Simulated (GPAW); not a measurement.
The system is MoSe.

```xyz
2
Lattice="3.5002 0.0000 0.0000 0.0000 3.5002 0.0000 0.0000 0.0000 3.5002" Properties=species:S:1:pos:R:3 pbc="T T T"
Mo    0.0000    0.0000    0.0000
Se    1.7501    1.7501    1.7501
```

The cell was built by a generator and needn't be a form met in nature.

Base run:

```yaml
Program: GPAW 26.7.0
Functional: LDA
Potentials_or_basis: the program's PAW data sets (release 1.2.1) made for this functional
Cutoff: 600 eV
Basis: pw
k_mesh: 8 × 8 × 8
Occupations: fermi-dirac, width 0.05 eV
Spin: no spin polarisation
Hubbard_terms: Mo d U = 6 eV
```

Its results: band gap on the k mesh 0.97 eV, indirect (least direct gap 2.10 eV); pressure -10.3 GPa.

Question: The run is repeated on the same cell with these changes: hubbard terms from Mo d U = 6 eV to Mo d U = 2 eV. What comes out?

Answer: Band gap on the k mesh none (metal or under the smearing width); pressure -31.7 GPa.

Caveats: the pressure on the cell as given is tens of GPa (some runs); U without spin polarisation on a metal has little footing (some runs).

A k mesh can miss the band edges.

Time and hardware: of two timed runs behind this (LDA+U single point; inputs of 2 atoms), the shorter needed 16 s of wall time and the longer 24 s, on one thread of Arm Neoverse V1. The hosts were shared with other jobs, which can slow a run.
